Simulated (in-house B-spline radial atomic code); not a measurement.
# Fr³⁺: ionisation energy by several methods

How far do functionals differ on the ionisation energy of Fr³⁺? Each run solves Fr³⁺ and then the next ion ([Xe] 4f14 5d10 6s2 6p3).

Program: in-house B-spline radial atomic code version 1. Level of theory: non-relativistic, several functionals, spin-polarised, exact exchange averaged over the configuration; spherical all-electron atom at the radial basis limit. These are calculated values, not measurements, unless marked.

**1. The system**

| Property | Result |
| --- | --- |
| element | francium (Z = 87) |
| charge | +3 |
| electrons | 84 |
| configuration | [Xe] 4f14 5d10 6s2 6p4 |
| nucleus | point |

Outer shells as boxes (Hund's rule):

[Xe] 4f14 5d10 6s2 6p4
```
[Xe] core
4f [↑↓][↑↓][↑↓][↑↓][↑↓][↑↓][↑↓]
5d [↑↓][↑↓][↑↓][↑↓][↑↓]
6s [↑↓]
6p [↑↓][↑ ][↑ ]
```

Where spins are not typed, each open shell is filled with up spins first.

**2. HSE06, a range-separated hybrid**

Input settings:

```ini
Z = 87
electrons = 84.0
configuration = [Xe] 4f14 5d10 6s2 6p4
hamiltonian = nr
method = hse06
spin_polarised = True
exact_exchange = averaged over the configuration
```

Run with:

```console
> python run_scf.py task.json out
```

One command runs all members of the session, one after another, from task.json.

Results of the run (chosen fields of its result record, rounded):

```text
{
  "status": "converged",
  "scf [iteration, energy, orbital gradient]": [
    [1, -22472.4471867, 1.17],
    [2, -22474.9241311, 0.35],
    [3, -22477.4908359, 0.0392],
    [4, -22477.5247791, 0.0133],
    [5, -22477.5272081, 0.00316],
    [6, -22477.5274514, 0.0011],
    [7, -22477.5274792, 0.000302],
    [8, -22477.52748, 1.58e-05],
    [9, -22477.52748, 9.25e-07],
    [10, -22477.52748, 1.14e-07]
  ],
  "energy [hartree]": {"total": -22477.52748, "kinetic": 22472.7520831, "nuclear": -53306.3757533, "coulomb": 8753.36317651, "exact_exchange": -97.0707189197, "xc": -300.196267367},
  "orbitals [hartree, bohr; first row names the columns]": [
    ["name", "occ", "eps", "<r>", "<r^2>", "<1/r>", "r_max", "density_at_nucleus", "spin_orbit_zeta"],
    ["1s up", 1.0, -3292.2733, 0.017388, 0.00040392, 86.447, 0.011544, 207020.0, "-"],
    ["1s down", 1.0, -3292.2707, 0.017388, 0.00040391, 86.447, 0.011544, 207020.0, "-"],
    ["2s up", 1.0, -565.53948, 0.072933, 0.006231, 20.448, 0.062548, 23130.0, "-"],
    ["2s down", 1.0, -565.53834, 0.072933, 0.006231, 20.448, 0.062548, 23130.0, "-"],
    ["2p up", 3.0, -545.77831, 0.061565, 0.0045853, 20.482, 0.048462, "-", 53.321],
    ["2p down", 3.0, -545.77612, 0.061565, 0.0045853, 20.482, 0.048462, "-", 53.32],
    ["3s up", 1.0, -140.28202, 0.18242, 0.037894, 8.0089, 0.16967, 5292.5, "-"],
    ["3s down", 1.0, -140.28028, 0.18241, 0.037894, 8.0088, 0.16967, 5292.4, "-"],
    ["3p up", 3.0, -130.75155, 0.17332, 0.034703, 7.9658, 0.15923, "-", 11.879],
    ["3p down", 3.0, -130.74909, 0.17332, 0.034704, 7.9657, 0.15924, "-", 11.879],
    ["3d up", 5.0, -113.0277, 0.15064, 0.026439, 7.9054, 0.12452, "-", 1.9537],
    ["3d down", 5.0, -113.02602, 0.15064, 0.026439, 7.9054, 0.12452, "-", 1.9537],
    ["4s up", 1.0, -34.582717, 0.39346, 0.17412, 3.5809, 0.37306, 1377.3, "-"],
    ["4s down", 1.0, -34.579247, 0.39345, 0.17411, 3.5809, 0.37306, 1377.2, "-"],
    ["4p up", 3.0, -30.27345, 0.39438, 0.17618, 3.4989, 0.37059, "-", 2.9617],
    ["4p down", 3.0, -30.269287, 0.39439, 0.17618, 3.4988, 0.37061, "-", 2.9614],
    ["4d up", 5.0, -22.292216, 0.39401, 0.17843, 3.3356, 0.35962, "-", 0.43791],
    ["4d down", 5.0, -22.289071, 0.39399, 0.17841, 3.3357, 0.35963, "-", 0.43795],
    ["5s up", 1.0, -7.7663924, 0.83958, 0.7866, 1.5964, 0.78785, 317.43, "-"],
    ["5s down", 1.0, -7.7562168, 0.83963, 0.78653, 1.5959, 0.78815, 317.08, "-"],
    ["5p up", 3.0, -6.1743188, 0.88481, 0.87782, 1.5016, 0.8188, "-", 0.62661],
    ["5p down", 3.0, -6.1633994, 0.88489, 0.87774, 1.5009, 0.81927, "-", 0.62564],
    ["4f up", 7.0, -11.330959, 0.38941, 0.17835, 3.0644, 0.31079, "-", 0.083994],
    ["4f down", 7.0, -11.328117, 0.38936, 0.1783, 3.0646, 0.31079, "-", 0.084008],
    ["5d up", 5.0, -3.4508201, 1.019, 1.1809, 1.2828, 0.90268, "-", 0.071927],
    ["5d down", 5.0, -3.439226, 1.0156, 1.1716, 1.2861, 0.90246, "-", 0.072286],
    ["6s up", 1.0, -1.834393, 1.911, 4.0569, 0.66651, 1.7557, 56.09, "-"],
    ["6s down", 1.0, -1.7468744, 1.9075, 4.0496, 0.6699, 1.7456, 57.172, "-"],
    ["6p up", 3.0, -1.3943811, 2.1311, 5.0586, 0.59385, 1.9359, "-", 0.097117],
    ["6p down", 1.0, -1.3321296, 2.1406, 5.1155, 0.59281, 1.9335, "-", 0.097383]
  ],
  "sum_r [bohr^k]": {"-1": 612.717, "1": 45.51929, "2": 53.27509},
  "density_at_nucleus [bohr^-3]": 474377.4,
  "spin_density_at_nucleus [bohr^-3]": -0.794007,
  "mass_velocity [hartree]": -4907.388,
  "darwin [hartree]": 3452.183,
  "radius_at_0.001 [bohr]": 3.851,
  "radius_enclosing_fraction [bohr]": {"0.5": 0.3485, "0.9": 1.264, "0.99": 2.773},
  "slater [hartree]": {
    "F0(6s up,6s up)": 0.47048,
    "F0(6s up,6s down)": 0.4709,
    "F0(6s up,6p up)": 0.4437,
    "G1(6s up,6p up)": 0.30591,
    "F0(6s up,6p down)": 0.44266,
    "F0(6s down,6s down)": 0.47132,
    "F0(6s down,6p up)": 0.44399,
    "F0(6s down,6p down)": 0.44294,
    "G1(6s down,6p down)": 0.30391,
    "F0(6p up,6p up)": 0.42211,
    "F2(6p up,6p up)": 0.23415,
    "F0(6p up,6p down)": 0.42118,
    "F2(6p up,6p down)": 0.23309,
    "F0(6p down,6p down)": 0.42025,
    "F2(6p down,6p down)": 0.23205
  },
  "ionisation_energy [hartree]": 1.47546032
}
```

Run time: 2.6 s. Hardware: 1 thread, shared host.

The run also solves the next ion with the same method; the record keeps the difference, ionisation_energy. radius_at_0.001 is where the density falls to 0.001 electrons per bohr³.

Radial density 4πr²n(r) and radial functions P(r) = rR(r):

| r (bohr) | 4πr²n | 6s down | 6p down |
| --- | --- | --- | --- |
| 0.00168 | 12.56 | 0.0388 | 0.0016 |
| 0.00262 | 25.95 | 0.0555 | 0.0038 |
| 0.00407 | 48.70 | 0.0750 | 0.0085 |
| 0.00634 | 79.96 | 0.0928 | 0.0187 |
| 0.00986 | 107.0 | 0.0963 | 0.0386 |
| 0.0153 | 111.0 | 0.0654 | 0.0724 |
| 0.0239 | 104.4 | -0.0189 | 0.1165 |
| 0.0372 | 135.3 | -0.1280 | 0.1380 |
| 0.0578 | 158.8 | -0.1414 | 0.0693 |
| 0.0900 | 134.6 | 0.0557 | -0.1092 |
| 0.140 | 152.9 | 0.2230 | -0.1832 |
| 0.218 | 99.02 | -0.0766 | 0.0962 |
| 0.339 | 110.0 | -0.2954 | 0.2586 |
| 0.528 | 47.79 | 0.2707 | -0.2128 |
| 0.821 | 30.18 | 0.3389 | -0.3585 |
| 1.28 | 11.66 | -0.5750 | 0.3919 |
| 1.99 | 4.699 | -0.8280 | 0.8135 |
| 3.09 | 0.9290 | -0.3137 | 0.4302 |
| 4.81 | 0.01877 | -0.0312 | 0.0686 |
| 7.49 | 1.376e-05 | -0.0005 | 0.0021 |

Clear maxima of the radial density (full grid of the record): 0.012, 0.058, 0.14, 0.34 bohr.

**3. B97-1, a global hybrid**

The settings differ from step 2 so:

```diff
@@ -4,3 +4,3 @@
 hamiltonian = nr
-method = hse06
+method = b97_1
 spin_polarised = True
```

Result record:

```text
{
  "status": "converged",
  "iterations": 10,
  "energy [hartree]": {"total": -22478.0874353, "kinetic": 22472.8578597, "nuclear": -53307.1972647, "coulomb": 8754.07386115, "exact_exchange": -82.6168741942, "xc": -315.205017219},
  "orbitals [hartree, bohr; first row names the columns]": [
    ["name", "occ", "eps", "<r>"],
    ["1s up", 1.0, -3291.1925, 0.017389],
    ["1s down", 1.0, -3291.1899, 0.017389],
    ["2s up", 1.0, -565.16252, 0.072938],
    ["2s down", 1.0, -565.16128, 0.072938],
    ["2p up", 3.0, -545.46263, 0.061564],
    ["2p down", 3.0, -545.46038, 0.061565],
    ["3s up", 1.0, -140.10367, 0.18246],
    ["3s down", 1.0, -140.10181, 0.18246],
    ["3p up", 3.0, -130.59835, 0.17335],
    ["3p down", 3.0, -130.59587, 0.17335],
    ["3d up", 5.0, -112.91258, 0.15064],
    ["3d down", 5.0, -112.91083, 0.15064],
    ["4s up", 1.0, -34.45558, 0.39377],
    ["4s down", 1.0, -34.452293, 0.39376],
    ["4p up", 3.0, -30.165483, 0.39465],
    ["4p down", 3.0, -30.161585, 0.39465],
    ["4d up", 5.0, -22.217987, 0.39417],
    ["4d down", 5.0, -22.214942, 0.39415],
    ["5s up", 1.0, -7.7322723, 0.83933],
    ["5s down", 1.0, -7.724295, 0.83946],
    ["5p up", 3.0, -6.1492933, 0.88458],
    ["5p down", 3.0, -6.1409121, 0.88464],
    ["4f up", 7.0, -11.298747, 0.38941],
    ["4f down", 7.0, -11.295916, 0.38937],
    ["5d up", 5.0, -3.4441819, 1.019],
    ["5d down", 5.0, -3.4346647, 1.0151],
    ["6s up", 1.0, -1.8367795, 1.9065],
    ["6s down", 1.0, -1.7480569, 1.9111],
    ["6p up", 3.0, -1.3996678, 2.1233],
    ["6p down", 1.0, -1.3358816, 2.1524]
  ],
  "sum_r [bohr^k]": {"-1": 612.7264, "1": 45.50673, "2": 53.22474},
  "ionisation_energy [hartree]": 1.47554002
}
```

It took 0.59 s on 1 thread, shared host.

**4. TPSSh, a global hybrid**

The settings differ from step 3 so:

```diff
@@ -4,3 +4,3 @@
 hamiltonian = nr
-method = b97_1
+method = tpssh
 spin_polarised = True
```

Result record:

```text
{
  "status": "converged",
  "iterations": 8,
  "energy [hartree]": {"total": -22477.3943279, "kinetic": 22472.6215206, "nuclear": -53305.3433577, "coulomb": 8752.45377372, "exact_exchange": -39.3395046691, "xc": -357.786759852},
  "orbitals [hartree, bohr; first row names the columns]": [
    ["name", "occ", "eps", "<r>"],
    ["1s up", 1.0, -3290.3786, 0.017385],
    ["1s down", 1.0, -3290.3763, 0.017385],
    ["2s up", 1.0, -564.24725, 0.072926],
    ["2s down", 1.0, -564.24647, 0.072926],
    ["2p up", 3.0, -544.52468, 0.061559],
    ["2p down", 3.0, -544.52292, 0.061559],
    ["3s up", 1.0, -139.62804, 0.1824],
    ["3s down", 1.0, -139.62675, 0.1824],
    ["3p up", 3.0, -130.13218, 0.17331],
    ["3p down", 3.0, -130.13034, 0.17331],
    ["3d up", 5.0, -112.48045, 0.15063],
    ["3d down", 5.0, -112.47889, 0.15063],
    ["4s up", 1.0, -34.267196, 0.39357],
    ["4s down", 1.0, -34.264925, 0.39356],
    ["4p up", 3.0, -29.976375, 0.39454],
    ["4p down", 3.0, -29.973599, 0.39453],
    ["4d up", 5.0, -22.037852, 0.39424],
    ["4d down", 5.0, -22.035202, 0.39422],
    ["5s up", 1.0, -7.6484011, 0.83992],
    ["5s down", 1.0, -7.6407532, 0.84006],
    ["5p up", 3.0, -6.078429, 0.88498],
    ["5p down", 3.0, -6.0704919, 0.88491],
    ["4f up", 7.0, -11.160819, 0.38962],
    ["4f down", 7.0, -11.157976, 0.38957],
    ["5d up", 5.0, -3.4022433, 1.0191],
    ["5d down", 5.0, -3.3917547, 1.0157],
    ["6s up", 1.0, -1.8073247, 1.9117],
    ["6s down", 1.0, -1.7306774, 1.9073],
    ["6p up", 3.0, -1.3833836, 2.1286],
    ["6p down", 1.0, -1.3172112, 2.14]
  ],
  "sum_r [bohr^k]": {"-1": 612.7051, "1": 45.52029, "2": 53.25149},
  "ionisation_energy [hartree]": 1.46880213
}
```

It took 0.72 s on 1 thread, shared host.

Meta-GGA runs start from a PBE run whose iterations are not counted.

**5. PBE0, a global hybrid**

The settings differ from step 4 so:

```diff
@@ -4,3 +4,3 @@
 hamiltonian = nr
-method = tpssh
+method = pbe0
 spin_polarised = True
```

Result record:

```text
{
  "status": "converged",
  "iterations": 10,
  "energy [hartree]": {"total": -22477.9965445, "kinetic": 22473.2161596, "nuclear": -53307.2684899, "coulomb": 8753.78402954, "exact_exchange": -98.3569760736, "xc": -299.371267707},
  "orbitals [hartree, bohr; first row names the columns]": [
    ["name", "occ", "eps", "<r>"],
    ["1s up", 1.0, -3292.2946, 0.017388],
    ["1s down", 1.0, -3292.2919, 0.017388],
    ["2s up", 1.0, -565.56441, 0.072934],
    ["2s down", 1.0, -565.56326, 0.072934],
    ["2p up", 3.0, -545.83336, 0.061563],
    ["2p down", 3.0, -545.83116, 0.061563],
    ["3s up", 1.0, -140.29941, 0.18243],
    ["3s down", 1.0, -140.29765, 0.18242],
    ["3p up", 3.0, -130.77675, 0.17332],
    ["3p down", 3.0, -130.77428, 0.17332],
    ["3d up", 5.0, -113.05361, 0.15064],
    ["3d down", 5.0, -113.05194, 0.15064],
    ["4s up", 1.0, -34.593243, 0.39353],
    ["4s down", 1.0, -34.589695, 0.39352],
    ["4p up", 3.0, -30.287557, 0.39443],
    ["4p down", 3.0, -30.283326, 0.39443],
    ["4d up", 5.0, -22.30906, 0.39405],
    ["4d down", 5.0, -22.305878, 0.39402],
    ["5s up", 1.0, -7.7820006, 0.83947],
    ["5s down", 1.0, -7.7723945, 0.8395],
    ["5p up", 3.0, -6.1903559, 0.88473],
    ["5p down", 3.0, -6.1799353, 0.88475],
    ["4f up", 7.0, -11.349684, 0.38942],
    ["4f down", 7.0, -11.346833, 0.38938],
    ["5d up", 5.0, -3.4670447, 1.0191],
    ["5d down", 5.0, -3.4555159, 1.0154],
    ["6s up", 1.0, -1.8530554, 1.9099],
    ["6s down", 1.0, -1.7612591, 1.9066],
    ["6p up", 3.0, -1.4116962, 2.1285],
    ["6p down", 1.0, -1.3459458, 2.1399]
  ],
  "sum_r [bohr^k]": {"-1": 612.7272, "1": 45.50859, "2": 53.22802},
  "ionisation_energy [hartree]": 1.47246242
}
```

It took 0.7 s on 1 thread, shared host.

**6. B3LYP, a global hybrid**

The settings differ from step 5 so:

```diff
@@ -4,3 +4,3 @@
 hamiltonian = nr
-method = pbe0
+method = b3lyp
 spin_polarised = True
```

Result record:

```text
{
  "status": "converged",
  "iterations": 9,
  "energy [hartree]": {"total": -22478.5312135, "kinetic": 22473.6570818, "nuclear": -53307.4385391, "coulomb": 8753.50973066, "exact_exchange": -78.6812676962, "xc": -319.578219198},
  "orbitals [hartree, bohr; first row names the columns]": [
    ["name", "occ", "eps", "<r>"],
    ["1s up", 1.0, -3291.147, 0.017389],
    ["1s down", 1.0, -3291.1445, 0.017389],
    ["2s up", 1.0, -565.07003, 0.072937],
    ["2s down", 1.0, -565.06886, 0.072937],
    ["2p up", 3.0, -545.42106, 0.061559],
    ["2p down", 3.0, -545.41893, 0.061559],
    ["3s up", 1.0, -140.04287, 0.18245],
    ["3s down", 1.0, -140.04116, 0.18245],
    ["3p up", 3.0, -130.55355, 0.17333],
    ["3p down", 3.0, -130.55122, 0.17333],
    ["3d up", 5.0, -112.86869, 0.15062],
    ["3d down", 5.0, -112.86701, 0.15062],
    ["4s up", 1.0, -34.441754, 0.39372],
    ["4s down", 1.0, -34.438369, 0.39371],
    ["4p up", 3.0, -30.154677, 0.39459],
    ["4p down", 3.0, -30.150719, 0.39459],
    ["4d up", 5.0, -22.204577, 0.39418],
    ["4d down", 5.0, -22.201446, 0.39416],
    ["5s up", 1.0, -7.7210797, 0.83931],
    ["5s down", 1.0, -7.7120555, 0.83932],
    ["5p up", 3.0, -6.1400109, 0.88467],
    ["5p down", 3.0, -6.1302879, 0.88464],
    ["4f up", 7.0, -11.283962, 0.38951],
    ["4f down", 7.0, -11.281099, 0.38947],
    ["5d up", 5.0, -3.4383672, 1.0195],
    ["5d down", 5.0, -3.4274254, 1.0162],
    ["6s up", 1.0, -1.8323993, 1.907],
    ["6s down", 1.0, -1.7551284, 1.9059],
    ["6p up", 3.0, -1.3965889, 2.1306],
    ["6p down", 1.0, -1.3409211, 2.1445]
  ],
  "sum_r [bohr^k]": {"-1": 612.7292, "1": 45.52472, "2": 53.31608},
  "ionisation_energy [hartree]": 1.48089811
}
```

It took 0.54 s on 1 thread, shared host.

**7. Results**

| method | rung | total energy (hartree) | ΔSCF (eV) | −ε highest (eV) | ΔSCF less tabulated (eV) |
| --- | --- | --- | --- | --- | --- |
| B97-1 | global hybrid | -22478.0874 | 40.151 | 36.351 (6p down) | +1.051 |
| TPSSh | global hybrid | -22477.3943 | 39.968 | 35.843 (6p down) | +0.868 |
| PBE0 | global hybrid | -22477.9965 | 40.068 | 36.625 (6p down) | +0.968 |
| B3LYP | global hybrid | -22478.5312 | 40.297 | 36.488 (6p down) | +1.197 |
| HSE06 | range-separated hybrid | -22477.5275 | 40.149 | 36.249 (6p down) | +1.049 |

The tabulated ionisation energy is 39.1 ± 1.7 eV (tabulated theoretical; NIST Atomic Spectra Database). TPSSh comes nearest (+0.868 eV) and B3LYP is farthest (+1.197 eV, 3.1 %). The table's own uncertainty is as large as these misses, so the order means little. All methods miss on the same side by much the same amount, which points to something that they share. These runs lack relativity altogether, which can outweigh the gaps between the methods, so the nearest may be so by luck. These runs leave out relativity, which matters at this nuclear charge. Open shells are averaged (over orientations, and over spins where the run is restricted), while tables refer to the lowest levels.

Cost against accuracy (CPU time on one thread of a shared host; * marks runs that also wrote radial tables):

| method | CPU time | miss (eV) |
| --- | --- | --- |
| B3LYP | 0.54 s | +1.197 |
| B97-1* | 0.59 s | +1.051 |
| PBE0 | 0.7 s | +0.968 |
| TPSSh | 0.72 s | +0.868 |
| HSE06* | 2.6 s | +1.049 |
